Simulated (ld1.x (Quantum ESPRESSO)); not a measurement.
# A PAW potential for Li, from input to tests

Do these settings give a usable potential? It is generated, then checked for transferability, scattering, ghosts and hardness.

Method: ld1.x (Quantum ESPRESSO) 7.5, PBE, scalar-relativistic.

## (1) Starting point

The settings as typed:

| Property | Result |
| --- | --- |
| element | lithium (Li, Z = 3) |
| type | PAW |
| frozen core | none |
| valence charge | 3 |
| reference configuration | 1s2 2s1 2p0 |
| partial waves | 1s (bound): rcut 1.00, rcutus 1.10 bohr; 2s (bound): rcut 1.00, rcutus 1.10 bohr; 2p (bound, empty): rcut 3.40, rcutus 5.00 bohr; 2p channel at 1.4 Ry: rcut 3.40, rcutus 5.00 bohr; 3d channel at 0.5 Ry: rcut 3.60, rcutus 3.85 bohr; 3d channel at 2.6 Ry: rcut 3.60, rcutus 3.85 bohr |
| local potential | all-electron potential smoothed inside 1.30 bohr (lloc = -1) |
| core correction | not asked for |
| augmentation charge | BG, radius 0.90 bohr |

An earlier all-electron run gives the scale for the radii.

All-electron outer shells of the reference configuration (PBE, scalar-relativistic, ld1.x):

```
shell  level (eV)  outermost node (bohr)  outermost maximum (bohr)
   1s      -51.85                      –                      0.36
   2s       -2.87                   0.83                      3.12
   2p       -1.09                      –                      3.81
```

## (2) Generation

The input, Li.in:

```
 &input
   title='Li', zed=3., rel=1, dft='PBE', iswitch=3,
   config='[He] 2s1 2p0 3d-2',
   nld=3, rlderiv=5.40, eminld=-6.0, emaxld=5.0, deld=0.02
 /
 &inputp
   pseudotype=3, lpaw=.true., tm=.true., lloc=-1, rcloc=1.30,
   nlcc=.false.,
   which_augfun='BG', rmatch_augfun=0.90,
   file_pseudopw='Li.UPF', file_wfcaegen='ae.wfc', file_wfcncgen='nc.wfc', file_beta='beta', file_chi='chi', file_wfcusgen='us.wfc'
 /
6
1S  1  0   2.00   0.00  1.00  1.10  0.0
2S  2  0   1.00   0.00  1.00  1.10  0.0
2P  2  1   0.00   0.00  3.40  5.00  0.0
2P  2  1   0.00   1.40  3.40  5.00  0.0
3D  3  2  -2.00   0.50  3.60  3.85  0.0
3D  3  2  -2.00   2.60  3.60  3.85  0.0
 &test
   configts(1)='1s2 2s1 2p0'
 /
```

Command:

```
$ ld1.x < Li.in > Li.out
```

Output in Li.out (without the banner and most projector matrices):

```text
     Program LD1 v.7.5
     --------------------------- All-electron run ----------------------------

     Li
     scalar relativistic calculation

     atomic number is  3.00
     dft =PBE   lsd =0 sic =0 latt =0  beta=0.20 tr2=1.0E-14
     Exchange-correlation= PBE
                           (   1   4   3   4   0   0   0)
     mesh =1017 r(mesh) =  99.62247 a.u. xmin = -7.00 dx = 0.01250
     1 Ry =  13.60569312 eV, c = 137.03599908

     n l     nl                  e(Ry)          e(Ha)          e(eV)
     1 0     1S 1( 2.00)        -3.8112        -1.9056       -51.8546
     2 0     2S 1( 1.00)        -0.2113        -0.1056        -2.8742
     2 1     2P 1( 0.00)        -0.0801        -0.0401        -1.0900

     final scf error:  3.9E-15 reached in  30 iterations

     Etot =     -14.904546 Ry,      -7.452273 Ha,    -202.786677 eV

     Ekin =      14.808355 Ry,       7.404177 Ha,     201.477929 eV
     Encl =     -34.203215 Ry,     -17.101608 Ha,    -465.358450 eV
     Eh   =       8.064463 Ry,       4.032231 Ha,     109.722603 eV
     Exc  =      -3.574148 Ry,      -1.787074 Ha,     -48.628759 eV

     normalization and overlap integrals

     s(1S/1S) =  1.000000  <r> =   0.5819  <r2> =    0.4657  r(max) =   0.3593
     s(2S/2S) =  1.000000  <r> =   3.9071  <r2> =   18.2004  r(max) =   3.1233
     s(2P/2P) =  1.000000  <r> =   5.0407  <r2> =   31.4579  r(max) =   3.8148

     ------------------------ End of All-electron run ------------------------

     --------------------- Generating PAW atomic setup --------------------

      Generating local potential from pseudized AE potential:
      Matching radius rcloc =   1.3000

      Local pseudo, rcloc= 1.286 Estimated cut-off energy=    13.99 Ry

      Computing core charge for PAW:
      Integrated core pseudo-charge :   0.00
      Wfc-us  1S rcutus= 1.107  Estimated cut-off energy=    41.43 Ry
      Wfc-us  2S rcutus= 1.107  Estimated cut-off energy=    88.75 Ry
      Wfc-us  2P rcutus= 4.960  Estimated cut-off energy=     3.13 Ry
      Wfc-us  2P rcutus= 4.960  Estimated cut-off energy=     4.66 Ry
      Wfc-us  3D rcutus= 3.863  Estimated cut-off energy=     7.41 Ry
      Wfc-us  3D rcutus= 3.863  Estimated cut-off energy=     6.83 Ry

     Required augmentation: BG   radius:    0.900000
     Message from routine us2paw:
     WARNING: using Bloechl style augmentation functions is not a good idea, as analytical overlap are not implemented in pwscf: use BESSEL or GAUSS instead.
     Message from routine us2paw:
     WARNING: using Bloechl style augmentation functions is not a good idea, as analytical overlap are not implemented in pwscf: use BESSEL or GAUSS instead.
     Message from routine us2paw:
     WARNING: using Bloechl style augmentation functions is not a good idea, as analytical overlap are not implemented in pwscf: use BESSEL or GAUSS instead.
     Message from routine us2paw:
     WARNING: using Bloechl style augmentation functions is not a good idea, as analytical overlap are not implemented in pwscf: use BESSEL or GAUSS instead.
     [... 1 repeated line left out ...]
     WARNING: using Bloechl style augmentation functions is not a good idea, as analytical overlap are not implemented in pwscf: use BESSEL or GAUSS instead.
     [... 1 repeated line left out ...]
     WARNING: using Bloechl style augmentation functions is not a good idea, as analytical overlap are not implemented in pwscf: use BESSEL or GAUSS instead.
     [... 1 repeated line left out ...]
     WARNING: using Bloechl style augmentation functions is not a good idea, as analytical overlap are not implemented in pwscf: use BESSEL or GAUSS instead.
     [... 1 repeated line left out ...]
     WARNING: using Bloechl style augmentation functions is not a good idea, as analytical overlap are not implemented in pwscf: use BESSEL or GAUSS instead.
     [... 1 repeated line left out ...]
     WARNING: using Bloechl style augmentation functions is not a good idea, as analytical overlap are not implemented in pwscf: use BESSEL or GAUSS instead.
     [... 1 repeated line left out ...]
     WARNING: using Bloechl style augmentation functions is not a good idea, as analytical overlap are not implemented in pwscf: use BESSEL or GAUSS instead.
     [... 1 repeated line left out ...]
     WARNING: using Bloechl style augmentation functions is not a good idea, as analytical overlap are not implemented in pwscf: use BESSEL or GAUSS instead.
     [... 1 repeated line left out ...]
     WARNING: using Bloechl style augmentation functions is not a good idea, as analytical overlap are not implemented in pwscf: use BESSEL or GAUSS instead.
     [... 1 repeated line left out ...]
     WARNING: using Bloechl style augmentation functions is not a good idea, as analytical overlap are not implemented in pwscf: use BESSEL or GAUSS instead.
     [... 1 repeated line left out ...]
     WARNING: using Bloechl style augmentation functions is not a good idea, as analytical overlap are not implemented in pwscf: use BESSEL or GAUSS instead.
     [... 1 repeated line left out ...]
     WARNING: using Bloechl style augmentation functions is not a good idea, as analytical overlap are not implemented in pwscf: use BESSEL or GAUSS instead.
     [... 1 repeated line left out ...]
     WARNING: using Bloechl style augmentation functions is not a good idea, as analytical overlap are not implemented in pwscf: use BESSEL or GAUSS instead.
     [... 1 repeated line left out ...]
     WARNING: using Bloechl style augmentation functions is not a good idea, as analytical overlap are not implemented in pwscf: use BESSEL or GAUSS instead.
     [... 1 repeated line left out ...]
     WARNING: using Bloechl style augmentation functions is not a good idea, as analytical overlap are not implemented in pwscf: use BESSEL or GAUSS instead.
     [... 1 repeated line left out ...]
     WARNING: using Bloechl style augmentation functions is not a good idea, as analytical overlap are not implemented in pwscf: use BESSEL or GAUSS instead.
     [... 1 repeated line left out ...]
     WARNING: using Bloechl style augmentation functions is not a good idea, as analytical overlap are not implemented in pwscf: use BESSEL or GAUSS instead.
     [... 1 repeated line left out ...]
     WARNING: using Bloechl style augmentation functions is not a good idea, as analytical overlap are not implemented in pwscf: use BESSEL or GAUSS instead.
     [... 1 repeated line left out ...]
     WARNING: using Bloechl style augmentation functions is not a good idea, as analytical overlap are not implemented in pwscf: use BESSEL or GAUSS instead.
     [... 1 repeated line left out ...]
     WARNING: using Bloechl style augmentation functions is not a good idea, as analytical overlap are not implemented in pwscf: use BESSEL or GAUSS instead.
     [... 1 repeated line left out ...]
     WARNING: using Bloechl style augmentation functions is not a good idea, as analytical overlap are not implemented in pwscf: use BESSEL or GAUSS instead.
     [... 1 repeated line left out ...]
     WARNING: using Bloechl style augmentation functions is not a good idea, as analytical overlap are not implemented in pwscf: use BESSEL or GAUSS instead.
     Gaussians generated with zeta:    37.345679

     Estimated PAW energy =  -14.904540 Ryd

     The PAW screened D coefficients
    -4.02341    -0.65215     0.00000     0.00000     0.00000     0.00000
    -0.65215    -0.27505     0.00000     0.00000     0.00000     0.00000
     0.00000     0.00000    -0.01306     0.00371     0.00000     0.00000
     0.00000     0.00000     0.00371     0.20800     0.00000     0.00000
     0.00000     0.00000     0.00000     0.00000    -0.00177     0.00708
     0.00000     0.00000     0.00000     0.00000     0.00708     0.18629

     The PAW descreened D coefficients (US)
    -1.51357    -0.58359     0.00000     0.00000     0.00000     0.00000
    -0.58359    -0.34065     0.00000     0.00000     0.00000     0.00000
     0.00000     0.00000     0.44401     1.48257     0.00000     0.00000
     0.00000     0.00000     1.48257     0.99078     0.00000     0.00000
     0.00000     0.00000     0.00000     0.00000    -0.03448     0.21002
     0.00000     0.00000     0.00000     0.00000     0.21002     0.92238

     ------------------- End of pseudopotential generation -------------------

     [... the all-electron block is printed once more ...]


     Computing logarithmic derivative in   5.37983
     Computing logarithmic derivative in   5.37983
     Computing the partial wave expansion
     R is outside the sphere for l=    0 j= 0.00
     R is outside the sphere for l=    0 j= 0.00
     R is outside the sphere for l=    1 j= 0.00
     R is outside the sphere for l=    1 j= 0.00
     R is outside the sphere for l=    2 j= 0.00
     R is outside the sphere for l=    2 j= 0.00

     ---------------------- Testing the pseudopotential ----------------------

     Li
     scalar relativistic calculation

     atomic number is  3.00   valence charge is  3.00
     dft = SLA  PW   PBX  PBC   lsd =0 sic =0 latt =0  beta=0.20 tr2=1.0E-14
     mesh =1017 r(mesh) =  99.62247 xmin = -7.00 dx = 0.01250

     n l     nl             e AE (Ry)        e PS (Ry)    De AE-PS (Ry)
     1 0     1S   1( 2.00)       -3.81124       -3.81122       -0.00002
     2 0     2S   1( 1.00)       -0.21125       -0.21125       -0.00000
     2 1     2P   1( 0.00)       -0.08011       -0.08011        0.00000

     eps = 1.6E-15  iter =  4

     Etot =     -14.904546 Ry,      -7.452273 Ha,    -202.786677 eV
     Etotps =   -14.904535 Ry,      -7.452267 Ha,    -202.786527 eV

     Ekin =      14.808469 Ry,       7.404234 Ha,     201.479485 eV
     Encl =     -34.203338 Ry,     -17.101669 Ha,    -465.360114 eV
     Ehrt =       8.064496 Ry,       4.032248 Ha,     109.723052 eV
     Ecxc =      -3.574162 Ry,      -1.787081 Ha,     -48.628949 eV

     ---------------------- End of pseudopotential test ----------------------
```

Run time: 1 s. Hardware: 1 thread of Neoverse-V2, shared host. This counts the later configuration tests of the new file too.

Partial waves on a coarse radial grid (AE all-electron, PS pseudo):

```
r (bohr)    2s AE    2s PS
   0.250  -0.1860  -0.2327
   0.500  -0.1465  -0.2227
   0.750  -0.0398  -0.0612
   1.000   0.0781   0.0779
   1.250   0.1866   0.1866
   1.500   0.2786   0.2786
   1.750   0.3525   0.3525
   2.000   0.4116   0.4116
   2.250   0.4570   0.4570
   2.500   0.4890   0.4890
   2.750   0.5089   0.5089
   3.000   0.5182   0.5182
   3.250   0.5185   0.5185
   3.500   0.5113   0.5113
   3.750   0.4981   0.4981
   4.000   0.4802   0.4802
   4.250   0.4589   0.4589
   4.500   0.4352   0.4352
   4.750   0.4101   0.4101
   5.000   0.3844   0.3844
   5.250   0.3587   0.3587
   5.500   0.3334   0.3334
   5.750   0.3088   0.3088
   6.000   0.2852   0.2852
   6.250   0.2628   0.2628
   6.500   0.2415   0.2415
```

[end of part 1 of 2]
